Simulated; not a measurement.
# CmBi: the cost of one run

Method: DFT RPBE + D4 with U = 4 eV on Cm 5f, scalar-relativistic, plane waves, PAW.

2 further runs of the same task are left out: 1 that didn't finish, 1 set aside as unsound or not needed.

## (1) The system as given

The structure is cubic, space group Fm-3m (No. 225). The conventional cell has a = 6.328 Å, b = 6.328 Å, c = 6.328 Å, α = 90.00°, β = 90.00°, γ = 90.00°. Cm (site symmetry m-3m) is surrounded by 6 Bi at 3.16 Å. Bi (site symmetry m-3m) is surrounded by 6 Cm at 3.16 Å.

Coordinates:

```
CELL_PARAMETERS angstrom
0.00000 3.16400 3.16400
3.16400 0.00000 3.16400
3.16400 3.16400 0.00000
ATOMIC_POSITIONS crystal
Cm 0.50000 0.50000 0.50000
Bi 0.00000 0.00000 0.00000
```

An earlier run on this cell at PBE+U (U_eff = 4 eV on Cm 5f) gave 4.15 GPa at 31.675 Å³/atom (8×8×8 mesh), metallic, moments in the atoms' spheres Cm 6.92; Bi -0.10 μB. The cell is compressed at this level.

## (2) At the given cell

Contents of input.yaml:

```yaml
crystal:
  lattice:
    - [0.0, 3.1640008343, 3.1640008343]
    - [3.1640008343, 0.0, 3.1640008343]
    - [3.1640008343, 3.1640008343, 0.0]
  atoms:
    - { symbol: Cm, position: [0.5, 0.5, 0.5], spin: 7.61 }
    - { symbol: Bi, position: [0.0, 0.0, 0.0] }
basis:
  ecutwfc: 420
  ecutrho_ratio: 4
kpoints:
  mp_grid: { grid: [8, 8, 8] }
hamiltonian:
  xc: rpbe
  dispersion: d4
  hubbard: { sites: [{ species: Cm, l: f, u_eff: 4.0 }] }
scf:
  occupations: { method: gaussian, width: 0.05 }
  lower_state_search: "off"
output:
  forces: true
  stress: true
  eigenvalues: true
  populations: true
  hubbard: { sites: [{ species: Cm, l: f }] }
magnetization:
  spin_polarized: true
checkpoint:
  read: start.run
  write: ck
  compress: false
  write_wavefunctions: false
  write_every: 100000
```

start.run holds the state of a PBE+U run on this cell.

Launch:

```console
> dft run input.yaml --threads 4 --pin off --max-ram 6144MiB --backend cpu --events-out ev --progress --plain --runs-dir out
```

**Question.** How long does this run take on 4 threads of Arm Neoverse V2, shared host, and how much memory does it need?

About 2 s, with a peak of 0.46 GiB.
